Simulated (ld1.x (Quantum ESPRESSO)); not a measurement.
# An ultrasoft potential for Yb, from input to tests

Aim: build the potential from the settings below, then test how well it stands in for the atom: other configurations, scattering, ghost states and the plane-wave cutoff that it needs.

The numbers are computed with ld1.x (Quantum ESPRESSO) 7.5 (PBE, scalar-relativistic, spin-unpolarised reference atom).

## Step 1: Starting point

Typed settings, in words:

```json
{
 "element": "ytterbium (Yb, Z = 70)",
 "type": "ultrasoft",
 "frozen core": "[Kr] 4d10",
 "valence charge": "24",
 "reference configuration": "4f14 5s2 5p6 5d0 6s2 6p0",
 "partial waves": "5s (bound): rcut 1.75, rcutus 2.05 bohr; 6s (bound): rcut 1.75, rcutus 2.05 bohr; 5p (bound): rcut 2.25, rcutus 2.50 bohr; 6p (bound, empty): rcut 2.25, rcutus 2.50 bohr; 5d (bound, empty): rcut 1.90, rcutus 2.50 bohr; 5d channel at 2.55 Ry: rcut 1.90, rcutus 2.50 bohr; 4f (bound): rcut 0.80, rcutus 0.95 bohr; 4f channel at 0.25 Ry: rcut 0.80, rcutus 0.95 bohr",
 "local potential": "all-electron potential smoothed inside 1.70 bohr (lloc = -1)",
 "core correction": "not asked for",
 "augmentation charge": "PSQ, radius 0.80 bohr"
}
```

## Step 2: Generating the potential

The input, Yb.in:

```
 &input
   title='Yb', zed=70., rel=1, dft='PBE', iswitch=3,
   config='[Xe] 4f14 5d0 6s2 6p0',
   nld=4, rlderiv=2.70, eminld=-6.0, emaxld=5.0, deld=0.02
 /
 &inputp
   pseudotype=3, tm=.true., lloc=-1, rcloc=1.70,
   nlcc=.false.,
   which_augfun='PSQ', rmatch_augfun=0.80,
   file_pseudopw='Yb.UPF', file_wfcaegen='ae.wfc', file_wfcncgen='nc.wfc', file_beta='beta', file_chi='chi', file_wfcusgen='us.wfc'
 /
8
5S  1  0   2.00   0.00  1.75  2.05  0.0
6S  2  0   2.00   0.00  1.75  2.05  0.0
5P  2  1   6.00   0.00  2.25  2.50  0.0
6P  3  1   0.00   0.00  2.25  2.50  0.0
5D  3  2   0.00   0.00  1.90  2.50  0.0
5D  3  2   0.00   2.55  1.90  2.50  0.0
4F  4  3  14.00   0.00  0.80  0.95  0.0
4F  4  3   0.00   0.25  0.80  0.95  0.0
 &test
   configts(1)='4f14 5s2 5p6 5d0 6s2 6p0'
 /
```

The run is started by

```console
$ ld1.x < Yb.in > Yb.out
```

Output in Yb.out (without the banner and most projector matrices):

```text
     Program LD1 v.7.5
     --------------------------- All-electron run ----------------------------

     Yb
     scalar relativistic calculation

     atomic number is 70.00
     dft =PBE   lsd =0 sic =0 latt =0  beta=0.20 tr2=1.0E-14
     Exchange-correlation= PBE
                           (   1   4   3   4   0   0   0)
     mesh =1269 r(mesh) =  99.63413 a.u. xmin = -7.00 dx = 0.01250
     1 Ry =  13.60569312 eV, c = 137.03599908

     n l     nl                  e(Ry)          e(Ha)          e(eV)
     1 0     1S 1( 2.00)     -4501.4844     -2250.7422    -61245.8154
     2 0     2S 1( 2.00)      -762.6556      -381.3278    -10376.4579
     2 1     2P 1( 6.00)      -672.0889      -336.0445     -9144.2359
     3 0     3S 1( 2.00)      -171.9014       -85.9507     -2338.8370
     3 1     3P 1( 6.00)      -144.6057       -72.3028     -1967.4603
     4 0     4S 1( 2.00)       -33.8182       -16.9091      -460.1197
     4 1     4P 1( 6.00)       -24.8609       -12.4305      -338.2503
     3 2     3D 1(10.00)      -111.3992       -55.6996     -1515.6638
     5 0     5S 1( 2.00)        -4.0368        -2.0184       -54.9231
     5 1     5P 1( 6.00)        -2.0154        -1.0077       -27.4211
     4 2     4D 1(10.00)       -13.0777        -6.5388      -177.9311
     4 3     4F 1(14.00)        -0.2214        -0.1107        -3.0118
     5 2     5D 1( 0.00)        -0.0489        -0.0245        -0.6658
     6 0     6S 1( 2.00)        -0.2880        -0.1440        -3.9184
     6 1     6P 1( 0.00)        -0.0813        -0.0406        -1.1057

     final scf error:  2.3E-15 reached in  38 iterations

     Etot =  -28119.618122 Ry,  -14059.809061 Ha, -382586.894903 eV

     Ekin =   30648.268580 Ry,   15324.134290 Ha,  416990.937056 eV
     Encl =  -69224.606105 Ry,  -34612.303052 Ha, -941848.747218 eV
     Eh   =   11042.278697 Ry,    5521.139348 Ha,  150237.855324 eV
     Exc  =    -585.559294 Ry,    -292.779647 Ha,   -7966.940066 eV

     normalization and overlap integrals

     s(1S/1S) =  1.000000  <r> =   0.0197  <r2> =    0.0005  r(max) =   0.0123
     s(2S/2S) =  1.000000  <r> =   0.0833  <r2> =    0.0082  r(max) =   0.0708
     s(2P/2P) =  1.000000  <r> =   0.0741  <r2> =    0.0067  r(max) =   0.0572
     s(3S/3S) =  1.000000  <r> =   0.2167  <r2> =    0.0537  r(max) =   0.1997
     s(3P/3P) =  1.000000  <r> =   0.2162  <r2> =    0.0542  r(max) =   0.1972
     s(4S/4S) =  1.000000  <r> =   0.4879  <r2> =    0.2688  r(max) =   0.4557
     s(4P/4P) =  1.000000  <r> =   0.5182  <r2> =    0.3057  r(max) =   0.4790
     s(3D/3D) =  1.000000  <r> =   0.1961  <r2> =    0.0451  r(max) =   0.1595
     s(5S/5S) =  1.000000  <r> =   1.2082  <r2> =    1.6466  r(max) =   1.0661
     s(5P/5P) =  1.000000  <r> =   1.4508  <r2> =    2.4071  r(max) =   1.2386
     s(4D/4D) =  1.000000  <r> =   0.5600  <r2> =    0.3644  r(max) =   0.4912
     s(4F/4F) =  1.000001  <r> =   0.7913  <r2> =    0.8865  r(max) =   0.4851
     s(5D/5D) =  1.000000  <r> =   3.9147  <r2> =   20.6167  r(max) =   2.1202
     s(6S/6S) =  1.000000  <r> =   3.9257  <r2> =   17.6385  r(max) =   3.2838
     s(6P/6P) =  1.000000  <r> =   5.8547  <r2> =   39.8916  r(max) =   4.6600

     ------------------------ End of All-electron run ------------------------

     --------------------- Generating US pseudopotential ---------------------

      Generating local potential from pseudized AE potential:
      Matching radius rcloc =   1.7000

      Local pseudo, rcloc= 1.693 Estimated cut-off energy=     8.75 Ry
      Wfc-us  5S rcutus= 2.068  Estimated cut-off energy=    13.05 Ry
      Wfc-us  6S rcutus= 2.068  Estimated cut-off energy=    26.48 Ry
      Wfc-us  5P rcutus= 2.526  Estimated cut-off energy=    13.53 Ry
      Wfc-us  6P rcutus= 2.526  Estimated cut-off energy=    25.32 Ry
      Wfc-us  5D rcutus= 2.526  Estimated cut-off energy=    17.51 Ry
      Wfc-us  5D rcutus= 2.526  Estimated cut-off energy=    33.04 Ry
      Wfc-us  4F rcutus= 0.953  Estimated cut-off energy=   173.44 Ry
      Wfc-us  4F rcutus= 0.953  Estimated cut-off energy=   176.63 Ry

     Q pseudized with Bessel functions
     Expected ecutrho=     903.2991 due to l1=  3   l2=  3

     ------------------- End of pseudopotential generation -------------------

     [... the all-electron block is printed once more ...]


     Computing logarithmic derivative in   2.70547
     Computing logarithmic derivative in   2.70547
     Computing the partial wave expansion
     R is outside the sphere for l=    0 j= 0.00
     R is outside the sphere for l=    0 j= 0.00
     R is outside the sphere for l=    1 j= 0.00
     R is outside the sphere for l=    1 j= 0.00
     R is outside the sphere for l=    2 j= 0.00
     R is outside the sphere for l=    2 j= 0.00
     R is outside the sphere for l=    3 j= 0.00
     R is outside the sphere for l=    3 j= 0.00

     ---------------------- Testing the pseudopotential ----------------------

     Yb
     scalar relativistic calculation

     atomic number is 70.00   valence charge is 24.00
     dft =PBE   lsd =0 sic =0 latt =0  beta=0.20 tr2=1.0E-14
     mesh =1269 r(mesh) =  99.63413 xmin = -7.00 dx = 0.01250

     n l     nl             e AE (Ry)        e PS (Ry)    De AE-PS (Ry)
     4 3     4F   1(14.00)       -0.22136       -0.22133       -0.00003
     1 0     5S   1( 2.00)       -4.03678       -4.03674       -0.00003
     2 1     5P   1( 6.00)       -2.01541       -2.01539       -0.00003
     3 2     5D   1( 0.00)       -0.04894       -0.04893       -0.00001
     2 0     6S   1( 2.00)       -0.28800       -0.28799       -0.00001
     3 1     6P   1( 0.00)       -0.08127       -0.08127       -0.00000

     eps = 9.9E-15  iter = 11

     Etot =  -28119.618122 Ry,  -14059.809061 Ha, -382586.894903 eV
     Etotps =  -491.558039 Ry,    -245.779020 Ha,   -6687.987832 eV

     Ekin =     224.596223 Ry,     112.298111 Ha,    3055.787284 eV
     Encl =   -1120.041316 Ry,    -560.020658 Ha,  -15238.938432 eV
     Ehrt =     481.296127 Ry,     240.648063 Ha,    6548.367401 eV
     Ecxc =     -44.116921 Ry,     -22.058461 Ha,    -600.241294 eV
     Epseu=     -33.292151 Ry,     -16.646076 Ha,    -452.962790 eV

     ---------------------- End of pseudopotential test ----------------------
```

Run time: 2.9 s. Hardware: 1 thread of Neoverse-N1, shared host. (Generation and the later configuration tests together.)

Partial waves on a coarse radial grid (AE all-electron, PS pseudo):

```
r (bohr)    6p AE    6p PS
   0.125   0.0508   0.0163
   0.250  -0.0035   0.0626
   0.375  -0.0915   0.1319
   0.500  -0.0685   0.2135
   0.625   0.0078   0.2952
   0.750   0.0836   0.3651
   0.875   0.1370   0.4133
   1.000   0.1644   0.4333
   1.125   0.1692   0.4233
   1.250   0.1566   0.3853
   1.375   0.1318   0.3250
   1.500   0.0989   0.2503
   1.625   0.0612   0.1698
   1.750   0.0211   0.0910
   1.875  -0.0197   0.0196
   2.000  -0.0601  -0.0417
   2.125  -0.0991  -0.0927
   2.250  -0.1365  -0.1351
   2.375  -0.1717  -0.1716
   2.500  -0.2047  -0.2047
   2.625  -0.2354  -0.2354
   2.750  -0.2637  -0.2637
   2.875  -0.2898  -0.2898
   3.000  -0.3137  -0.3137
   3.125  -0.3354  -0.3354
   3.250  -0.3549  -0.3549
```

## Step 3: Configuration tests

The input, Yb.test.in:

```
 &input
   title='Yb', zed=70., rel=1, dft='PBE', iswitch=2,
   config='[Xe] 4f14 5d0 6s2 6p0'
 /
 &test
   file_pseudo='Yb.UPF', nconf=8,
   configts(1)='4f14 5s2 5p6 5d0 6s2 6p0',
   configts(2)='4f14 5s2 5p6 5d0 6s1 6p0',
   configts(3)='4f14 5s2 5p6 5d0 6s0 6p0',
   configts(4)='4f13 5s2 5p6 5d0 6s0 6p0',
   configts(5)='4f13 5s2 5p6 5d0 6s2 6p0',
   configts(6)='4f14 5s2 5p6 5d0 6s0 6p2',
   configts(7)='4f13 5s2 5p6 5d1 6s1 6p0',
   configts(8)='4f14 5s2 5p6 5d0 6s0 6p1'
 /
```

The run is started by

```console
$ ld1.x < Yb.test.in > Yb.test.out
```

Yb.test.out, the pseudopotential blocks:

```text
     ---------------------- Testing the pseudopotential ----------------------

     Yb
     scalar relativistic calculation

     atomic number is 70.00   valence charge is 24.00
     dft =PBE   lsd =0 sic =0 latt =0  beta=0.20 tr2=1.0E-14
     mesh =1269 r(mesh) =  99.63413 xmin = -7.00 dx = 0.01250

     n l     nl             e AE (Ry)        e PS (Ry)    De AE-PS (Ry)
     4 3     4F   1(14.00)       -0.22136       -0.22133       -0.00003
     1 0     5S   1( 2.00)       -4.03678       -4.03674       -0.00003
     2 1     5P   1( 6.00)       -2.01541       -2.01539       -0.00003
     3 2     5D   1( 0.00)       -0.04894       -0.04893       -0.00001
     2 0     6S   1( 2.00)       -0.28800       -0.28799       -0.00001
     3 1     6P   1( 0.00)       -0.08127       -0.08127       -0.00000

     eps = 5.7E-15  iter = 12

     Etot =  -28119.618122 Ry,  -14059.809061 Ha, -382586.894904 eV
     Etotps =  -491.558038 Ry,    -245.779019 Ha,   -6687.987814 eV

     Ekin =     224.596224 Ry,     112.298112 Ha,    3055.787299 eV
     Encl =   -1120.041316 Ry,    -560.020658 Ha,  -15238.938426 eV
     Ehrt =     481.296126 Ry,     240.648063 Ha,    6548.367396 eV
     Ecxc =     -44.116921 Ry,     -22.058461 Ha,    -600.241294 eV
     Epseu=     -33.292151 Ry,     -16.646075 Ha,    -452.962789 eV

     ---------------------- End of pseudopotential test ----------------------

     ---------------------- Testing the pseudopotential ----------------------

     Yb
     [...]
     n l     nl             e AE (Ry)        e PS (Ry)    De AE-PS (Ry)
     4 3     4F   1(14.00)       -0.71593       -0.71580       -0.00013
     1 0     5S   1( 2.00)       -4.53711       -4.53691       -0.00020
     2 1     5P   1( 6.00)       -2.51482       -2.51472       -0.00010
     3 2     5D   1( 0.00)       -0.47471       -0.47459       -0.00011
     2 0     6S   1( 1.00)       -0.68165       -0.68154       -0.00011
     3 1     6P   1( 0.00)       -0.40642       -0.40651        0.00008

     eps = 2.8E-16  iter =  9

     Etot =  -28119.138079 Ry,  -14059.569039 Ha, -382580.363581 eV
     Etotps =  -491.077835 Ry,    -245.538917 Ha,   -6681.454322 eV
     dEtot_ae =       0.480043 Ry
     dEtot_ps =       0.480203 Ry,   Delta E=      -0.000159 Ry

     [...]
     ---------------------- End of pseudopotential test ----------------------

     ---------------------- Testing the pseudopotential ----------------------

     Yb
     [...]
     n l     nl             e AE (Ry)        e PS (Ry)    De AE-PS (Ry)
     4 3     4F   1(14.00)       -1.29606       -1.29416       -0.00190
     1 0     5S   1( 2.00)       -5.12455       -5.12319       -0.00137
     2 1     5P   1( 6.00)       -3.09810       -3.09728       -0.00083
     3 2     5D   1( 0.00)       -0.98342       -0.98307       -0.00035
     2 0     6S   1( 0.00)       -1.12126       -1.12111       -0.00015
     3 1     6P   1( 0.00)       -0.76823       -0.76972        0.00150

     eps = 5.8E-17  iter = 11

     Etot =  -28118.238053 Ry,  -14059.119027 Ha, -382568.118113 eV
     Etotps =  -490.177561 Ry,    -245.088780 Ha,   -6669.205467 eV
     dEtot_ae =       1.380069 Ry
     dEtot_ps =       1.380477 Ry,   Delta E=      -0.000408 Ry

     [...]
     ---------------------- End of pseudopotential test ----------------------
```

5 tests gave no usable energy difference (4f13 5s2 5p6 5d0 6s0 6p0; 4f13 5s2 5p6 5d0 6s2 6p0; 4f14 5s2 5p6 5d0 6s0 6p2; 4f13 5s2 5p6 5d1 6s1 6p0; others); the test run stopped with "negative rho".

The tests as a table, with energies relative to 4f14 5s2 5p6 5d0 6s2 6p0.

```csv
valence configuration,charge,ΔE all-electron (eV),error AE − PS (meV)
4f14 5s2 5p6 5d0 6s1 6p0,+1,6.531,-2.2
4f14 5s2 5p6 5d0 6s0 6p0,+2,18.777,-5.6
```

## Step 4: Logarithmic derivatives

Taken from the files of the generation run. The phase is arctan(r·u′/u) with u = r·R, unwrapped, with energies in Ry. A pole is an energy at which the radial function vanishes at the test radius. The pseudo phase is shifted by a multiple of π to meet the all-electron one at the reference energy. Levels narrower than the energy grid can be missing from the poles. Left out: p, d, where the overlap operator is not positive , so their phases aren't trusted. The last column is the largest difference on the grid between −1 and +1 Ry.

| channel | radius (bohr) | reference (Ry) | poles AE | poles PS | window around the reference with phases within 0.05 rad (Ry) | largest difference near zero (rad) |
| --- | --- | --- | --- | --- | --- | --- |
| s | 2.71 | -0.29 | -3.99, 2.96 | -3.99, 2.98 | the whole range | 0.000 |
| f | 2.71 | -0.22 | -0.19, 4.24 | -0.19, 4.24 | the whole range | 0.000 |

Phases (rad) along the scan:

```
E (Ry)    s AE    s PS    f AE    f PS
 -6.00   1.401   1.401   1.430   1.430
 -5.48   1.389   1.389   1.424   1.424
 -4.96   1.371   1.371   1.418   1.418
 -4.44   1.327   1.327   1.411   1.411
 -3.92  -1.654  -1.654   1.403   1.403
 -3.40  -1.764  -1.764   1.393   1.393
 -2.88  -1.800  -1.800   1.381   1.381
 -2.36  -1.837  -1.837   1.367   1.367
 -1.84  -1.887  -1.887   1.348   1.348
 -1.32  -1.965  -1.965   1.323   1.323
 -0.80  -2.111  -2.111   1.283   1.283
 -0.28  -2.470  -2.470   0.908   0.908
  0.24  -3.423  -3.423  -1.896  -1.896
  0.76  -4.189  -4.189  -2.016  -2.016
  1.28  -4.460  -4.459  -2.246  -2.246
  1.80  -4.582  -4.581  -2.915  -2.916
  2.32  -4.653  -4.652  -3.989  -3.990
  2.84  -4.703  -4.701  -4.412  -4.412
  3.36  -4.742  -4.741  -4.576  -4.576
  3.88  -4.779  -4.776  -4.667  -4.667
  4.40  -4.816  -4.811  -4.731  -4.730
  4.92  -4.859  -4.852  -4.786  -4.785
```

## Step 5: Cutoff and ghost test in a Bessel basis

A separate test, outside the generator: the pseudo-atom's Hamiltonian at the reference potential is diagonalised in spherical Bessel functions j_l(qr) that vanish at 20 bohr, with q² up to the cutoff.

No cutoffs are read. The overlap operator is not positive in p, d (lowest eigenvalue -0.405), so the test is not defined there. The ghost test is not conclusive.

## Step 6: Summary of results

| quantity | value |
| --- | --- |
| cutoffs | not determined |
| bound ghosts | not determined |
| largest test error (AE − PS) | -5.6 meV, for 4f14 5s2 5p6 5d0 6s0 6p0 (5 tests unsolved) |
| largest phase difference near zero energy, channels read | 0.000 rad |
| lowest eigenvalue of the overlap (Bessel basis) | -0.405 (p) |
| density cutoff estimated by the generator | 903 Ry |

What this shows: The overlap operator is not positive definite in p, d, so a plane-wave run would break down once the basis is large enough. By total energies transferability is good where solved: the largest error is 5.6 meV on 18.8 eV, for 4f14 5s2 5p6 5d0 6s0 6p0. The test run broke off, so later configurations gave nothing; the verdict rests on few tests. No cutoffs are read. Ghosts could not be judged. Near zero energy the phases of the channels with partial waves that could be evaluated agree within 0.001 rad. All of this concerns the isolated atom, not yet a solid.
